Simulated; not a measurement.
# InSbC3: one candidate of a structure search, part 2 of 2

Where does this trial cell of InSbC3 go when cell and atoms are let free?

DFT PBE, scalar-relativistic, plane waves, PAW. Earlier steps stand in the parts before.

## Step 4: Relaxation on the finer mesh

The end of the coarse run is made exact in the group found at a tolerance of 0.06 Å and reduced to its primitive cell.

Contents of input.yaml:

```yaml
crystal:
  lattice:
    - [4.3541659848, 0.0, 0.0]
    - [0.0, 4.3541659848, 0.0]
    - [0.0, 0.0, 4.3541659848]
  atoms:
    - { symbol: In, position: [0.5, 0.5, 0.5] }
    - { symbol: Sb, position: [0.0, 0.0, 0.0] }
    - { symbol: C, position: [0.5, 0.0, 0.5] }
    - { symbol: C, position: [0.0, 0.5, 0.5] }
    - { symbol: C, position: [0.5, 0.5, 0.0] }
basis:
  ecutwfc: 420
kpoints:
  mp_grid: { grid: [10, 10, 10] }
hamiltonian:
  xc: pbe
scf:
  occupations: { method: gaussian, width: 0.1 }
output:
  forces: true
  stress: true
  eigenvalues: true
  write_density: true
  write_potential: true
  elf: true
  volumetric_format: npy
relax:
  adjacent_minimum: "off"
  f_tol: 0.01
  max_steps: 80
  cell: { stress_tol: 0.05 }
```

Run with:

```
dft run input.yaml --threads 1 --pin off --max-ram 2560MiB --backend cpu --events-out ev --progress --plain --runs-dir out
```

What it wrote:

```text
Warning: RAYON_NUM_THREADS=1 ignored (pool sized by the plan → 1); use --threads N
Engine: dft, x86_64-unknown-linux-gnu
Pseudopotentials: kind: paw
Pseudopotential: In, paw, valence charge 13, recommended cutoff 420 eV (normal), In.paw
Pseudopotential: Sb, paw, valence charge 15, recommended cutoff 420 eV (normal), Sb.paw
Pseudopotential: C, paw, valence charge 4, recommended cutoff 420 eV (normal), C.paw
Functional definition: PBE
  parameter kappa = 0.804
  parameter beta = 0.06672455060314922
  exchange = pbe_x(kappa = kappa, mu = beta*pi^2/3)
  correlation = pbe_c(beta = beta)
Crystal: 5 atoms, lattice volume = 82.550 Å³
Basis set: ecut = 420 eV, 1575 PW (Γ), exchange–correlation on 60×60×60 points (8 copies of the dense FFT grid, shifted against one another)
Bands: 25, of which v1, the nominal top of the filled ones, is band 20 counted from 1 (19 counted from 0)
Symmetry: 48 space group operations
Space group: Pm-3m (ITA 221), of the structure as read, at distance tolerance 4.4e-5 Å
k-points: 56 of 1000
Non-local potential: In, projectors of the file, l = 0: 2, l = 1: 2, l = 2: 2, l = 3: 2
Non-local potential: Sb, projectors of the file, l = 0: 2, l = 1: 2, l = 2: 2, l = 3: 2
Non-local potential: C, projectors of the file, l = 0: 2, l = 1: 2, l = 2: 1
PAW form: soft (Blöchl's): semilocal exchange-correlation on the pseudo side does not see the compensation charge
PAW one-centre angular grid: In, 590 points (default); XC on 64 Gauss nodes
PAW one-centre angular grid: Sb, 590 points (default); XC on 64 Gauss nodes
PAW one-centre angular grid: C, 110 points (default); XC on 64 Gauss nodes
Initial density: superposition of atomic densities (neutral atoms: chi_scale 0, normalization atom), corrected by the library's trained network
Initial wavefunctions: pseudopotential atomic-orbital guess
Functional: x = pbe(κ = 0.804, μ = 0.2195149727645171), c = pbe(β = 0.06672455060314922)
SCF iter   1: F=—  HF=-12820.261885 eV  |F-HF|=—  |Δ(HF+E_count)|=         —  Δρ=6.24e-3  dr2=4.57e-2  ethr=1.77e-3  ⟨swp⟩=6.8  Hψ=6857  notcnv=0
preconditioner: auto → Kerker (q_TF=auto, 2.418 Å⁻¹)  [metal: Δε(μ)=0.016 eV  Ē_g=9.445 eV  σ=0.100 eV  W_gap=0.09  n_scr=18 (ndim 8)  ℏωp=22.4 eV  f_vac=0.000  D(μ)=4.49/eV (n_scr^D=32)]
SCF iter   2: F=—  HF=-12820.254920 eV  |F-HF|=—  |Δ(HF+E_count)|=   6.96e-3  Δρ=3.19e-3  dr2=1.39e-2  ethr=1.14e-4  ⟨swp⟩=1.0  Hψ=1848  notcnv=0
SCF iter   3: F=—  HF=-12820.252455 eV  |F-HF|=—  |Δ(HF+E_count)|=   2.47e-3  Δρ=6.24e-4  dr2=4.68e-4  ethr=3.48e-5  ⟨swp⟩=2.0  Hψ=1565  notcnv=0
SCF iter   4: F=—  HF=-12820.252426 eV  |F-HF|=—  |Δ(HF+E_count)|=   2.97e-5  Δρ=1.69e-4  dr2=1.80e-5  ethr=1.17e-6  ⟨swp⟩=2.8  Hψ=2580  notcnv=0
SCF iter   5: F=—  HF=-12820.252528 eV  |F-HF|=—  |Δ(HF+E_count)|=   1.02e-4  Δρ=3.84e-5  dr2=1.06e-6  ethr=4.49e-8  ⟨swp⟩=2.0  Hψ=2476  notcnv=0
SCF iter   6: F=—  HF=-12820.252529 eV  |F-HF|=—  |Δ(HF+E_count)|=   6.79e-7  Δρ=1.08e-5  dr2=1.36e-7  ethr=2.50e-10  ⟨swp⟩=10.5  Hψ=10361  notcnv=0
SCF iter   7: F=-12820.252529 eV  HF=-12820.252529 eV  |F-HF|=1.27e-10  |Δ(HF+E_count)|=   6.77e-8  Δρ=3.05e-6  dr2=7.27e-9  ethr=2.50e-10  ⟨swp⟩=7.7  Hψ=8085  notcnv=0
SCF 1 converged in 7 iterations: F = -12820.252529 eV  dr2 = 7.27e-9
relax step   1: F+E_penalty+E_count = -12820.25252875 eV  Δ(F+E_penalty+E_count) = +0.000e0 eV  max|allowed force component| = 3.194e-28 eV/Å  Δτ_max = 0.0000 Å  P = +0.743 GPa  Ω = 82.550 Å³  (7 SCF iters, dr2 threshold 1.00e-7 eV, accepted)
Crystal: 5 atoms, lattice volume = 83.326 Å³
Basis set: ecut = 420 eV, 1647 PW (Γ), exchange–correlation on 60×60×60 points (8 copies of the dense FFT grid, shifted against one another)
Initial density: handed on by an earlier stage of this run
Initial wavefunctions: those handed on with the density
iter 1 solved again at ethr=4.44e-6 eV; its pass at ethr=3.10e-3 eV (dr2=1.78e-3 eV) is discarded
SCF iter   1: F=—  HF=-12820.253476 eV  |F-HF|=—  |Δ(HF+E_count)|=         —  Δρ=1.14e-3  dr2=1.99e-3  ethr=4.44e-6  ⟨swp⟩=2.2  Hψ=7690  notcnv=0
preconditioner: auto → Kerker (q_TF=auto, 2.414 Å⁻¹)  [metal: Δε(μ)=0.011 eV  Ē_g=9.375 eV  σ=0.100 eV  W_gap=0.06  n_scr=18 (ndim 8)  ℏωp=22.3 eV  f_vac=0.000  D(μ)=4.69/eV (n_scr^D=32)]
SCF iter   2: F=—  HF=-12820.253179 eV  |F-HF|=—  |Δ(HF+E_count)|=   2.97e-4  Δρ=5.51e-4  dr2=5.47e-4  ethr=4.44e-6  ⟨swp⟩=1.9  Hψ=1461  notcnv=0
SCF iter   3: F=—  HF=-12820.253067 eV  |F-HF|=—  |Δ(HF+E_count)|=   1.12e-4  Δρ=7.99e-5  dr2=1.12e-5  ethr=1.37e-6  ⟨swp⟩=2.0  Hψ=1634  notcnv=0
SCF iter   4: F=—  HF=-12820.253173 eV  |F-HF|=—  |Δ(HF+E_count)|=   1.06e-4  Δρ=1.48e-5  dr2=2.99e-7  ethr=1.25e-9  ⟨swp⟩=8.9  Hψ=10946  notcnv=0
iter 5 did not close the SCF: its close was put off for the readings that it lacked (scf_convergence_deferred on its scf_iter line)
SCF iter   5: F=-12820.253172 eV  HF=-12820.253172 eV  |F-HF|=1.01e-8  |Δ(HF+E_count)|=   7.44e-8  Δρ=5.42e-6  dr2=3.12e-8  ethr=7.47e-10  ⟨swp⟩=2.1  Hψ=2131  notcnv=0
SCF iter   6: F=-12820.253172 eV  HF=-12820.253172 eV  |F-HF|=2.71e-10  |Δ(HF+E_count)|=   1.77e-9  Δρ=1.23e-6  dr2=1.25e-9  ethr=7.79e-11  ⟨swp⟩=6.0  Hψ=8190  notcnv=0
SCF 2 converged in 6 iterations: F = -12820.253172 eV  dr2 = 1.25e-9
relax step   2: F+E_penalty+E_count = -12820.25317245 eV  Δ(F+E_penalty+E_count) = -6.437e-4 eV  max|allowed force component| = 2.201e-29 eV/Å  Δτ_max = 0.0000 Å  P = -0.056 GPa  Ω = 83.326 Å³  energy of the carried Pulay correction = -1.004e-3 eV  (6 SCF iters, dr2 threshold 5.00e-7 eV, accepted)
Crystal: 5 atoms, lattice volume = 83.270 Å³
iter 1 solved again at ethr=2.20e-8 eV; its pass at ethr=3.10e-3 eV (dr2=8.82e-6 eV) is discarded
SCF iter   1: F=—  HF=-12820.253148 eV  |F-HF|=—  |Δ(HF+E_count)|=         —  Δρ=7.92e-5  dr2=9.72e-6  ethr=2.20e-8  ⟨swp⟩=2.1  Hψ=7592  notcnv=0
preconditioner: auto → Kerker (q_TF=auto, 2.414 Å⁻¹)  [metal: Δε(μ)=0.011 eV  Ē_g=9.373 eV  σ=0.100 eV  W_gap=0.06  n_scr=18 (ndim 8)  ℏωp=22.3 eV  f_vac=0.000  D(μ)=4.73/eV (n_scr^D=32)]
SCF iter   2: F=—  HF=-12820.253256 eV  |F-HF|=—  |Δ(HF+E_count)|=   1.08e-4  Δρ=3.89e-5  dr2=2.72e-6  ethr=2.20e-8  ⟨swp⟩=1.8  Hψ=1465  notcnv=0
SCF iter   3: F=—  HF=-12820.253254 eV  |F-HF|=—  |Δ(HF+E_count)|=   2.30e-6  Δρ=5.59e-6  dr2=5.12e-8  ethr=6.80e-9  ⟨swp⟩=2.0  Hψ=1654  notcnv=0
iter 4 did not close the SCF: its close was put off for the readings that it lacked (scf_convergence_deferred on its scf_iter line)
SCF iter   4: F=-12820.253254 eV  HF=-12820.253254 eV  |F-HF|=2.55e-10  |Δ(HF+E_count)|=   9.30e-9  Δρ=7.54e-7  dr2=5.62e-10  ethr=1.28e-10  ⟨swp⟩=2.0  Hψ=1920  notcnv=0
iter 5 did not close the SCF: its close was put off for the readings that it lacked (scf_convergence_deferred on its scf_iter line)
SCF iter   5: F=-12820.253254 eV  HF=-12820.253254 eV  |F-HF|=5.09e-11  |Δ(HF+E_count)|=  1.82e-11  Δρ=2.70e-7  dr2=1.00e-10  ethr=1.40e-12  ⟨swp⟩=2.5  Hψ=2249  notcnv=0
SCF iter   6: F=-12820.253254 eV  HF=-12820.253254 eV  |F-HF|=5.46e-12  |Δ(HF+E_count)|=  1.46e-11  Δρ=8.79e-8  dr2=5.35e-12  ethr=1.00e-12  ⟨swp⟩=4.9  Hψ=6742  notcnv=0
SCF 3 converged in 6 iterations: F = -12820.253254 eV  dr2 = 5.35e-12
relax step   3: F+E_penalty+E_count = -12820.25325360 eV  Δ(F+E_penalty+E_count) = -8.115e-5 eV  max|allowed force component| = 2.357e-30 eV/Å  Δτ_max = 0.0000 Å  P = -0.001 GPa  Ω = 83.270 Å³  energy of the carried Pulay correction = -9.331e-4 eV  (6 SCF iters, accepted)
Initial wavefunctions: pseudopotential atomic-orbital guess (no wavefunctions were taken with the density)
iter 1 solved again at ethr=3.59e-8 eV; its pass at ethr=3.10e-3 eV (dr2=1.44e-5 eV) is discarded
SCF iter   1: F=—  HF=-12820.254057 eV  |F-HF|=—  |Δ(HF+E_count)|=         —  Δρ=2.58e-5  dr2=1.14e-7  ethr=3.59e-8  ⟨swp⟩=3.2  Hψ=10527  notcnv=0
SCF iter   2: F=—  HF=-12820.254162 eV  |F-HF|=—  |Δ(HF+E_count)|=   1.05e-4  Δρ=1.38e-5  dr2=2.80e-8  ethr=2.86e-10  ⟨swp⟩=2.1  Hψ=2515  notcnv=0
SCF iter   3: F=—  HF=-12820.254162 eV  |F-HF|=—  |Δ(HF+E_count)|=   8.77e-8  Δρ=1.70e-6  dr2=1.09e-9  ethr=7.01e-11  ⟨swp⟩=2.0  Hψ=1976  notcnv=0
SCF iter   4: F=—  HF=-12820.254162 eV  |F-HF|=—  |Δ(HF+E_count)|=  6.11e-10  Δρ=5.50e-7  dr2=1.23e-10  ethr=2.73e-12  ⟨swp⟩=2.4  Hψ=2630  notcnv=0
iter 5 did not close the SCF: its close was put off for the readings that it lacked (scf_convergence_deferred on its scf_iter line)
SCF iter   5: F=-12820.254162 eV  HF=-12820.254162 eV  |F-HF|=1.82e-12  |Δ(HF+E_count)|=  5.64e-11  Δρ=6.51e-8  dr2=4.96e-12  ethr=1.00e-12  ⟨swp⟩=2.0  Hψ=1829  notcnv=0
SCF iter   6: F=-12820.254162 eV  HF=-12820.254162 eV  |F-HF|=0.00e0  |Δ(HF+E_count)|=  3.64e-12  Δρ=2.47e-8  dr2=5.52e-13  ethr=1.00e-12  ⟨swp⟩=4.0  Hψ=5939  notcnv=0
SCF 4 converged in 6 iterations: F = -12820.254162 eV  dr2 = 5.52e-13
relax step   4: F+E_penalty+E_count = -12820.25416246 eV  Δ(F+E_penalty+E_count) = -9.089e-4 eV  max|allowed force component| = 8.697e-30 eV/Å  Δτ_max = 0.0000 Å  P = +0.010 GPa  Ω = 83.270 Å³  stress off target by 9.90e-3 GPa  SCF on the basis re-selected at this cell (its energy is not comparable with the rows above)  (6 SCF iters)
basis re-selected at this cell: Δ(F+E_penalty+E_count) = -9.089e-4 eV, ΔP = +0.011 GPa vs the last step (what re-selecting the basis moved, of the pressure what is left beyond the Pulay correction that the steps carried, after the strain that the cell walked since its last selection, with what the two solves' SCF thresholds leave and, on support functions, any second-order correction that the steps lacked; it is no measure of the basis error at this ecutwfc). This SCF's stress stands 9.90e-3 GPa from its target on what of the cell is left free (relax.cell.stress_tol is 5.00e-2 GPa) and its largest allowed force component is 8.70e-30 eV/Å (relax.f_tol is 1.00e-2 eV/Å): within both
SCF converged after 6 iterations
Free energy (F): -12820.254162 eV
Harris-Foulkes:  -12820.254162 eV  (|F-HF|=0.00e0)
Internal energy: -12820.230520 eV  (E = F + TS)
E sigma→0 (E₀):  -12820.242341 eV
Entropy (-TS):   -0.023642 eV (-4.728 meV/atom)
Fermi energy:    8.350136 eV
--- Per-component energies (eV) ---
  E_band       = -197.336565
  E_kinetic    = 684.122166
  E_local      = -2949.828256  (includes V_loc(G=0)·N_el)
  E_nonlocal   = 814.436628
  E_hartree    = 1213.157283
  E_xc         = -488.019390
  E_vxc        = -361.052838  (∫ρ·V_xc dr)
  E_paw        = -9023.441286  (= ΣΔE_a)
  E_vpaw       = -811.328858  (= ΣTr[D̂ρ^β])
  E_aug_tail   = 0.000033  (compensation charges beyond the density's cutoff)
  E_ewald      = -3070.657698
  E_smearing   = -0.023642  (= −TS)
  E_closure    = -0.000000  (closes the sum)
  Σ components = -12820.254162   (vs F -12820.254162, Δ=0.00e0)
--- Forces (eV/Å), atoms counted from 1 ---
  atom   1  In    -0.00000000     0.00000000     0.00000000
  atom   2  Sb     0.00000000     0.00000000    -0.00000000
  atom   3  C      0.00000000     0.00000000     0.00000000
  atom   4  C     -0.00000000     0.00000000     0.00000000
  atom   5  C     -0.00000000     0.00000000     0.00000000
  max |Σ_I F_I| component: 1.20e-29 eV/Å
--- Stress (GPa, compression-positive) ---
        0.009903       0.000000       0.000000
        0.000000       0.009903       0.000000
        0.000000       0.000000       0.009903
  P = ⅓ Tr σ = 0.0099 GPa (0.099 kbar)
--- Band table (eV; the first three rows and the last of 56) ---
  k-point 0: bands = ["-20.9134", "-20.9134", "-20.9101", "-20.9101", "-20.9101", "-6.0479", "-6.0479", "-5.2359", "-5.2359", "-5.2359", "-4.5201", "1.1164", "1.2647", "1.2647", "4.0474", "4.0474", "4.0474", "8.0208", "8.0208", "8.0208", "8.5403", "8.5403", "8.5403", "12.2426", "12.2426"]
  k-point 1: bands = ["-20.9134", "-20.9131", "-20.9102", "-20.9102", "-20.9101", "-6.0473", "-6.0308", "-5.2395", "-5.2395", "-5.2358", "-4.4544", "0.7697", "1.1577", "1.2728", "4.1109", "4.1109", "4.5122", "7.8918", "7.9668", "7.9668", "8.4564", "8.5167", "8.5167", "11.9806", "12.1189"]
  k-point 2: bands = ["-20.9134", "-20.9123", "-20.9104", "-20.9104", "-20.9101", "-6.0459", "-5.9870", "-5.2490", "-5.2490", "-5.2355", "-4.2539", "-0.1117", "1.1293", "1.2942", "4.2931", "4.2931", "5.4369", "7.6205", "7.7388", "7.7388", "8.2499", "8.5318", "8.5318", "11.3723", "11.8301"]
  k-point 55: bands = ["-20.9119", "-20.9119", "-20.9119", "-20.9086", "-20.9086", "-5.7020", "-5.7020", "-5.3169", "-5.3169", "-5.3169", "-1.2186", "-1.2186", "-1.2186", "0.2276", "0.9457", "4.3878", "4.3878", "4.3878", "9.9858", "9.9858", "9.9858", "10.2073", "10.2073", "12.5734", "12.5734"]
--- Relaxed structure (3 steps of the walk, 3 accepted, 1 SCFs on fresh bases) ---
  F+E_penalty+E_count = -12820.25416246 eV   max|allowed force component| = 8.697e-30 eV/Å   (the final SCF, on the basis selected at the relaxed cell)
  cell:  # Å, volume = 83.2705 Å³
    - [4.366803438412168, 2.0663623361654717e-33, 1.4444474582904269e-34]
    - [2.0984611685719255e-33, 4.366803438412168, 0.0]
    - [2.5679065925163143e-34, 0.0, 4.366803438412168]
  atoms:
    - { symbol: In, position: [0.5, 0.5, 0.5] }
    - { symbol: Sb, position: [1.9093432869315775e-34, 5.897585442267966e-36, -1.695555814651536e-35] }
    - { symbol: C, position: [0.5, -8.84637816337177e-36, 0.5] }
    - { symbol: C, position: [-8.920097981433578e-35, 0.5, 0.5] }
    - { symbol: C, position: [0.5, 0.5, 1.621835996624695e-35] }
```

Wall time 46 s (1 thread of Intel Xeon Platinum 8259CL at 2.50GHz (Skylake/Cascade Lake), shared host); peak memory 0.43 GiB.

The steps of the relaxation:

| step | E - E(step 1) (eV/cell) | largest force component (eV/Å) | pressure (GPa) | volume (Å³) |
| --- | --- | --- | --- | --- |
| 1 | 0.0000 | 0.0000 | 0.74 | 82.55 |
| 2 | -0.0006 | 0.0000 | -0.06 | 83.33 |
| 3 | -0.0007 | 0.0000 | 0.00 | 83.27 |
| 4 | -0.0016 | 0.0000 | 0.01 | 83.27 |

Step 1 is the start. Step 4 repeats the geometry before it on a plane-wave basis chosen anew for that cell, so its energy need not be comparable with the rows above.

|  | before | after | change |
| --- | --- | --- | --- |
| a (Å) | 4.354 | 4.367 | +0.3 % |
| b (Å) | 4.354 | 4.367 | +0.3 % |
| c (Å) | 4.354 | 4.367 | +0.3 % |
| volume (Å³/atom) | 16.51 | 16.65 | +0.9 % |
| shortest distance (Å) | 2.177 | 2.183 | +0.3 % |
| space group (0.01 Å) | Pm-3m | Pm-3m | same |

The run keeps the 48 symmetry operations of the start, so it could not have lowered the symmetry.

Density in a lattice plane of the grid's cell (edges 4.37 and 4.37 Å, at 0.500 of the third edge), which holds In and C.

Ten even steps from ' ' (0.05 e/Å³) to '@' (13.13 e/Å³):
```
                    ..........                  
                      ......                    
                                                
                                                
                                                
                                                
                    ....::....                  
                  ..::======::..                
......          ..::==##%%##==::..          ....
........        ..--++%%@@%%++--..        ......
......          ..::==##%%##==::..          ....
                  ..::======::..                
                    ....::....                  
                                                
                                                
                                                
                                                
                      ......                    
                    ..........                  
                    ..........                  
```
Columns run along the first of these edges and rows up along the second, over one cell in 24 and 20 even steps from the bottom left corner. Atoms in the plane (fractional): In at (0.50, 0.50), C at (1.00, 0.50), C at (0.50, 0.00).

ELF in the same plane.

Ten even steps from ' ' (0.00) to '@' (0.86):
```
      ....--++##%%%%##==--==##%%%%##++--....    
      ....::==##%%@@@@@@%%@@@@@@%%##==::....    
............--++##%%@@@@@@@@@@%%##++--..........
----::......::--==**##########**==--::......::--
**++++--::::..::::--------------::::..::::--++++
%%%%##**++--::..::::::::::::::::::..::--++**##%%
%%%%@@%%##++::::::::::......::::::::::++##%%@@%%
**##@@@@%%**--::::::..      ..::::::--**%%@@@@##
::==%%@@@@**--::::..          ..::::--**@@@@%%==
  ::##@@@@##--::::..          ..::::--##@@@@##::
::==%%@@@@**--::::..          ..::::--**@@@@%%==
**##@@@@%%**--::::::..      ..::::::--**%%@@@@##
%%%%@@%%##++::::::::::......::::::::::++##%%@@%%
%%%%##**++--::..::::::::::::::::::..::--++**##%%
**++++--::::..::::--------------::::..::::--++++
----::......::--==**##########**==--::......::--
............--++##%%@@@@@@@@@@%%##++--..........
      ....::==##%%@@@@@@%%@@@@@@%%##==::....    
      ....--++##%%%%##==--==##%%%%##++--....    
      ....--**%%%%%%++..  ..++%%%%%%**--....    
```
Columns run along the first of these edges and rows up along the second, over one cell in 24 and 20 even steps from the bottom left corner. Atoms in the plane (fractional): In at (0.50, 0.50), C at (1.00, 0.50), C at (0.50, 0.00).

Both are smooth fields of the valence electrons: close to the nuclei they are not physical.

The highest ELF values outside the cores: 0.88 in the shell around C, 0.6 Å from C.

## Step 5: Variant: xc lda, ecutwfc left out

Contents of input.yaml:

```yaml
crystal:
  lattice:
    - [4.3668034384, 0.0, 0.0]
    - [0.0, 4.3668034384, 0.0]
    - [0.0, 0.0, 4.3668034384]
  atoms:
    - { symbol: In, position: [0.5, 0.5, 0.5] }
    - { symbol: Sb, position: [0.0, 0.0, 0.0] }
    - { symbol: C, position: [0.5, 0.0, 0.5] }
    - { symbol: C, position: [0.0, 0.5, 0.5] }
    - { symbol: C, position: [0.5, 0.5, 0.0] }
kpoints:
  mp_grid: { grid: [10, 10, 10] }
hamiltonian:
  xc: lda
scf:
  occupations: { method: gaussian, width: 0.1 }
output:
  forces: true
  eigenvalues: true
  stress: true
```

Run with:

```
dft run input.yaml --threads 1 --pin off --max-ram 2560MiB --backend cpu --events-out ev --progress --plain --runs-dir out
```

What it wrote, shortened:

```text
Warning: RAYON_NUM_THREADS=1 ignored (pool sized by the plan → 1); use --threads N
[...]
[... 4 set-up lines as earlier in the session ...]
Functional definition: SPW92
[...]
Crystal: 5 atoms, lattice volume = 83.270 Å³
Basis set: ecut = 420 eV, 1647 PW (Γ)
Bands: 25, of which v1, the nominal top of the filled ones, is band 20 counted from 1 (19 counted from 0)
[... 2 set-up lines as earlier in the session ...]
k-points: 56 of 1000
[...]
SCF iter   1: F=—  HF=-12506.626406 eV  |F-HF|=—  |Δ(HF+E_count)|=         —  Δρ=1.46e-2  dr2=2.78e-1  ethr=1.77e-3  ⟨swp⟩=6.9  Hψ=6920  notcnv=0
[...]
SCF iter   7: F=-12506.563803 eV  HF=-12506.563803 eV  |F-HF|=4.22e-9  |Δ(HF+E_count)|=   6.29e-8  Δρ=3.27e-6  dr2=1.59e-8  ethr=2.50e-10  ⟨swp⟩=6.9  Hψ=6057  notcnv=0
[...]
SCF converged after 7 iterations
Free energy (F): -12506.563803 eV
[...]
E sigma→0 (E₀):  -12506.552138 eV
Entropy (-TS):   -0.023329 eV (-4.666 meV/atom)
Fermi energy:    8.046726 eV
[...]
--- Forces (eV/Å), atoms counted from 1 ---
  atom   1  In     0.00000000     0.00000000     0.00000000
  atom   2  Sb     0.00000000     0.00000000     0.00000000
  atom   3  C     -0.00000000    -0.00000000     0.00000000
  atom   4  C      0.00000000     0.00000000     0.00000000
  atom   5  C     -0.00000000    -0.00000000     0.00000000
[...]
--- Stress (GPa, compression-positive) ---
       -6.181715       0.000000       0.000000
        0.000000      -6.181715       0.000000
        0.000000       0.000000      -6.181715
  P = ⅓ Tr σ = -6.1817 GPa (-61.817 kbar)
--- Band table (eV; the first three rows and the last of 56) ---
[... band rows left out ...]
[...]
```

It took 10 s on 1 thread of Intel Xeon Platinum 8259CL at 2.50GHz (Skylake/Cascade Lake), shared host; peak memory 0.4 GiB.

| run | ending | energy change | pressure (GPa) | gap (eV) | force (eV/Å) | cycles | time |
| --- | --- | --- | --- | --- | --- | --- | --- |
| step 4 | converged | - | 0.0 | 0.00 | 0.00 | - | 46 s |
| variant | converged | not comparable | -6.2 | 0.00 | 0.00 | 7 | 10 s |

Total energies don't compare across a change of functional; the pressure goes from 0.0 to -6.2 GPa. At this fixed cell a lower pressure means that this functional prefers a smaller volume than the reference.

## Step 6: Summary of results

The summary covers parts 1 to 2. Changes of volume or cell count from the first structure of part 1.

```
                              quantity                                                                      value
symmetry at the end (tolerance 0.05 Å)                                                space group Pm-3m (No. 221)
                     conventional cell  a = 4.367 Å, b = 4.367 Å, c = 4.367 Å, α = 90.00°, β = 90.00°, γ = 90.00°
                                volume                                                              16.65 Å³/atom
              energy over the elements                                                              +2.98 eV/atom
                       gap on the mesh                                                               none (metal)
```

In words: The space group Pm-3m (No. 221) is kept, and the volume per atom shrinks by 16.1 % from the first guess. The formation energy is positive, so the separate elements lie lower. No finished test with a distortion of lower symmetry is shown, so the end may be a saddle point. The runs treat Sb without spin-orbit coupling.
